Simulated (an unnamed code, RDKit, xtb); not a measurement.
# CH8GeO2Si: ranking a sample of isomers, part 3 of 3

A sample of isomers of CH8GeO2Si is drawn. Aim: find which of them has the lowest free energy at 298.15 K, then its properties. The sample is small against all isomers, and the most stable one of this formula need not be in it.

xtb, the unnamed code and PySCF; isolated molecules. Earlier steps stand in the parts before.

### Step 10. c740b at MP2/def2-TZVPP

Input file input.yaml:

```yaml
crystal:
  periodic: [false, false, false]
  atoms:
    - symbol: C
      position_ang: [0.783163, 1.250020, -1.395915]
    - symbol: Ge
      position_ang: [-2.460550, -0.634151, 0.053980]
    - symbol: O
      position_ang: [0.852742, -0.081967, 1.084094]
    - symbol: O
      position_ang: [-1.570308, 0.894293, 0.283107]
    - symbol: Si
      position_ang: [0.067338, 1.177615, 0.316070]
    - symbol: H
      position_ang: [0.264111, 2.003286, -2.009214]
    - symbol: H
      position_ang: [0.687202, 0.273470, -1.897685]
    - symbol: H
      position_ang: [1.853753, 1.508166, -1.366224]
    - symbol: H
      position_ang: [0.242842, 2.455189, 1.066220]
    - symbol: H
      position_ang: [0.699664, -0.166617, 2.032391]
    - symbol: H
      position_ang: [-1.784848, -1.458477, -1.054958]
    - symbol: H
      position_ang: [-2.458711, -1.408227, 1.381800]
    - symbol: H
      position_ang: [-3.882153, -0.226695, -0.345558]
basis:
  gaussian: {orbitals: def2-TZVPP}
correlation: {method: mp2, frozen_orbitals: {O: 1, C: 1, Ge: 9, H: 0, Si: 5}}
```

Run with:

```
dft run input.yaml --threads 4 --pin off --max-ram 7830MiB --events-out events.jsonl --progress --plain --runs-dir runs
```

Output, shortened:

```text
Warning: RAYON_NUM_THREADS=4 ignored (pool sized by the plan → 4); use --threads N
Functional definition: HF
  name "HF"
[...]
1757 factors; integrals over basis functions are off by at most 1.2e-3 eV
[...]
mean field -69573.69778132 eV, -2556.7862347174 hartree, gradient 3.4e-6 eV, S^2 0.000000; 0 other end points of the search recorded, 0 dependent functions left out
17 core orbitals not correlated: weight in the atoms' cores, before any rotation towards them, 1.000 or more for the frozen orbitals, at most 0.000 for the correlated occupied ones
reference -69573.69778132 eV, -2556.7862347174 hartree; 21, 21 occupied and 257, 257 virtual orbitals, 1757 factors
second order -28.30116805 eV of doubles, -0.00000000 eV of singles
Total energy: -69601.99894937 eV, -2557.8262834599 hartree
```

Wall time 6 s (4 threads of Arm Neoverse V1, shared host); peak memory 0.87 GiB.

### Step 11. c663d at CCSD(T)/def2-SVP

Input file input.yaml:

```yaml
basis:
  gaussian:
    orbitals: def2-SVP
crystal:
  periodic: [false, false, false]
  atoms:
    - {symbol: C, position_ang: [-1.529331, 1.806060, 0.569992]}
    - {symbol: Ge, position_ang: [0.304336, 1.222830, 0.843645]}
    - {symbol: O, position_ang: [0.450888, -0.491180, 0.328821]}
    - {symbol: O, position_ang: [-0.662792, -0.347957, -2.174303]}
    - {symbol: Si, position_ang: [-0.378864, -1.312202, -0.839470]}
    - {symbol: H, position_ang: [-1.642521, 2.866995, 0.841244]}
    - {symbol: H, position_ang: [-2.218739, 1.210198, 1.186617]}
    - {symbol: H, position_ang: [-1.797564, 1.677379, -0.489583]}
    - {symbol: H, position_ang: [1.293489, 2.035238, -0.013064]}
    - {symbol: H, position_ang: [0.729379, 1.235872, 2.318883]}
    - {symbol: H, position_ang: [0.440508, -2.505093, -1.196860]}
    - {symbol: H, position_ang: [-1.738357, -1.701825, -0.378882]}
    - {symbol: H, position_ang: [0.107331, -0.126706, -2.711520]}
correlation:
  method: ccsd_t
  frozen_orbitals: {O: 1, C: 1, Ge: 9, H: 0, Si: 5}
```

Run with:

```
dft run input.yaml --threads 4 --pin off --max-ram 7830MiB --events-out events.jsonl --progress --plain --runs-dir runs
```

Output, shortened:

```text
Warning: RAYON_NUM_THREADS=4 ignored (pool sized by the plan → 4); use --threads N
[... 2 set-up lines as earlier in the session ...]
[...]
1298 factors; integrals over basis functions are off by at most 1.3e-3 eV
[...]
mean field -69556.80551480 eV, -2556.1654553726 hartree, gradient 5.2e-6 eV, S^2 0.000000; 0 other end points of the search recorded, 0 dependent functions left out
17 core orbitals not correlated: weight in the atoms' cores, before any rotation towards them, 1.000 or more for the frozen orbitals, at most 0.000 for the correlated occupied ones
reference -69556.80551480 eV, -2556.1654553726 hartree; 21, 21 occupied and 94, 94 virtual orbitals, 1298 factors
second order -23.10731967 eV of doubles, -0.00000000 eV of singles
cycle   1  -23.46312787 eV  change   -3.6e-1 eV  update   1.1e-1
[...]
cycle   8  -24.26933204 eV  change    1.8e-5 eV  update   4.3e-5
perturbative correction -0.60103473 eV, -0.0220876191 hartree
Total energy: -69581.67588157 eV, -2557.0794244938 hartree
```

Wall time 19 s (4 threads of Arm Neoverse V1, shared host); peak memory 0.89 GiB.

### Step 12. The ranking

Energies in kcal/mol from c740b; G adds the thermal terms to the CCSD(T)/def2-SVP + MP2/def2-TZVPP - MP2/def2-SVP energy. The columns left of the relaxed level are at the tight-binding geometries.

| label | SMILES | spin | GFN2-xTB | HF/STO-3G | r2SCAN-D4/def2-SVP | r2SCAN-D4/def2-SVP, relaxed | HF/def2-SVP | MP2/def2-SVP | CCSD(T)/def2-SVP + MP2/def2-TZVPP - MP2/def2-SVP | G | share at equilibrium | T1 |
| --- | --- | --- | --- | --- | --- | --- | --- | --- | --- | --- | --- | --- |
| c740b | C[Si@H](O)[O][GeH3] | singlet | 0.0 | 0.0 | 0.0 | 0.0 | 0.0 | 0.0 | 0.0 | 0.0 | 97.7 % | 0.011 |
| c663d | [CH3][GeH2][O][SiH2]O | singlet | -5.3 | 6.3 | 4.1 | 3.9 | 3.5 | 2.6 | 2.2 | 2.2 | 2.3 % | 0.011 |
| c506b | CO[SiH2][O][GeH3] | singlet | -2.9 | 9.4 | 23.1 | 23.8 | 19.3 | 23.6 | 25.6 | 25.4 | < 0.1 % | 0.011 |

Lowest found: c740b, `C[Si@H](O)[O][GeH3]`, a singlet. Bond lengths: Ge2–O4 1.784 Å, C1–Si5 1.857 Å, O3–Si5 1.671 Å, O4–Si5 1.662 Å, C1–H6 1.101 Å, C1–H7 1.102 Å, C1–H8 1.102 Å, Si5–H9 1.492 Å, O3–H10 0.964 Å, Ge2–H11 1.538 Å, Ge2–H12 1.537 Å, Ge2–H13 1.532 Å. Some angles: Ge2–O4–Si5 129.8°, C1–Si5–O3 105.8°, C1–Si5–O4 111.6°, O3–Si5–O4 110.1°, O4–Ge2–H11 109.4°, O4–Ge2–H12 108.7°, O4–Ge2–H13 105.6°, C1–Si5–H9 112.6°, O3–Si5–H9 111.0°, O4–Si5–H9 105.8°.

```xyz
13

C     0.7832    1.2500   -1.3959
Ge   -2.4606   -0.6342    0.0540
O     0.8527   -0.0820    1.0841
O    -1.5703    0.8943    0.2831
Si    0.0673    1.1776    0.3161
H     0.2641    2.0033   -2.0092
H     0.6872    0.2735   -1.8977
H     1.8538    1.5082   -1.3662
H     0.2428    2.4552    1.0662
H     0.6997   -0.1666    2.0324
H    -1.7848   -1.4585   -1.0550
H    -2.4587   -1.4082    1.3818
H    -3.8822   -0.2267   -0.3456
```

### Step 13. Summary of results

The summary covers parts 1 to 3.

| quantity | value |
| --- | --- |
| lowest structure found | C[Si@H](O)[O][GeH3], singlet |
| next finalist | [CH3][GeH2][O][SiH2]O, singlet, 2.2 kcal/mol higher in G |
| share at equilibrium, among the finalists | 97.7 % |
| funnel | 24 starts, 23 minima at GFN2-xTB, 11 screening runs, 3 relaxed, 3 ranked |

What this shows: `C[Si@H](O)[O][GeH3]` comes out lowest. The margin, 2.2 kcal/mol, is modest. HF/STO-3G, r2SCAN-D4/def2-SVP, r2SCAN-D4/def2-SVP, relaxed, HF/def2-SVP and MP2/def2-SVP already put its bonding pattern lowest among the structures in one piece; GFN2-xTB favours the singlet [CH3][GeH2][O][SiH2]O. 4 minima inside the window were never screened. Lowest found is not proven lowest: the search is finite, and each finalist counts with one conformer. Only 7 drawn patterns were tried, so whole families of isomers are missing, and the result ranks this sample alone.
